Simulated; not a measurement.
**PdS2: properties of a relaxed candidate**

Computed with an electronic-structure code (DFT PBE+D3(BJ), scalar-relativistic, plane waves, PAW, unless a step's input says otherwise).

**1. The structure to begin with**

Symmetry: P-6m2, No. 187, hexagonal system. Conventional cell: a = 3.588 Å, b = 3.588 Å, c = 4.898 Å, α = 90.00°, β = 90.00°, γ = 120.00°. Pd (site symmetry -6m2) is surrounded by 6 S at 2.53 Å. S (site symmetry 3m) has 1 S at 2.00 Å and 3 Pd at 2.53 Å as nearest neighbours.

Structure file:

```cif
data_structure
_symmetry_space_group_name_H-M 'P 1'
_symmetry_Int_Tables_number 1
_cell_length_a 3.5879
_cell_length_b 3.5879
_cell_length_c 4.8980
_cell_angle_alpha 90.000
_cell_angle_beta 90.000
_cell_angle_gamma 120.000
_cell_volume 54.61
loop_
_atom_site_label
_atom_site_type_symbol
_atom_site_fract_x
_atom_site_fract_y
_atom_site_fract_z
_atom_site_occupancy
Pd1 Pd 0.00000 0.00000 0.50000 1
S1 S 0.66667 0.33333 0.79564 1
S2 S 0.66667 0.33333 0.20436 1
```

It is the end of an earlier relaxation with the same method, starting from a generated guess, and another structure or a mixture of phases may lie lower. At a tolerance of 0.05 Å it has space group P-6m2 (No. 187); it has 18.20 Å³/atom, an uncorrected energy of -0.06 eV/atom over the elements.

**2. Static run: bands, density of states and charges**

Contents of input.yaml:

```yaml
crystal:
  lattice:
    - [3.5879036277, 0.0, 0.0]
    - [-1.7939518139, 3.1072156879, 0.0]
    - [0.0, 0.0, 4.8980304857]
  atoms:
    - { symbol: Pd, position: [0.0, 0.0, 0.5] }
    - { symbol: S, position: [0.6666666667, 0.3333333333, 0.7956370777] }
    - { symbol: S, position: [0.6666666667, 0.3333333333, 0.2043629223] }
basis:
  ecutwfc: 420
kpoints:
  mp_grid: { grid: [15, 15, 10] }
  band_path:
    path:
      - [[0.0, 0.0, 0.0], [0.5, 0.0, 0.0], [0.33333333, 0.33333333, 0.0], [0.0, 0.0, 0.0], [0.0, 0.0, 0.5], [0.5, 0.0, 0.5], [0.33333333, 0.33333333, 0.5], [0.0, 0.0, 0.5]]
      - [[0.5, 0.0, 0.5], [0.5, 0.0, 0.0]]
      - [[0.33333333, 0.33333333, 0.5], [0.33333333, 0.33333333, 0.0]]
    npoints: 14
hamiltonian:
  xc: pbe
  dispersion: d3bj
scf:
  occupations: { method: gaussian, width: 0.1 }
  n_extra_bands: 7
output:
  forces: true
  stress: true
  eigenvalues: true
  populations: true
  dos: { projected: true, de: 0.02, nscf_kmesh: { grid: [18, 18, 12] } }
  bader: true
  write_density: true
  write_potential: true
  elf: true
  volumetric_format: npy
```

The run is started by

```console
$ dft run input.yaml --threads 1 --pin off --max-ram 2048MiB --backend cpu --events-out ev --progress --plain --runs-dir out
```

**Question.** How long does this run take on 1 thread of AMD EPYC 9R45 (Zen 5), shared host, and how much memory does it need?

About 28 s, with a peak of 0.53 GiB.
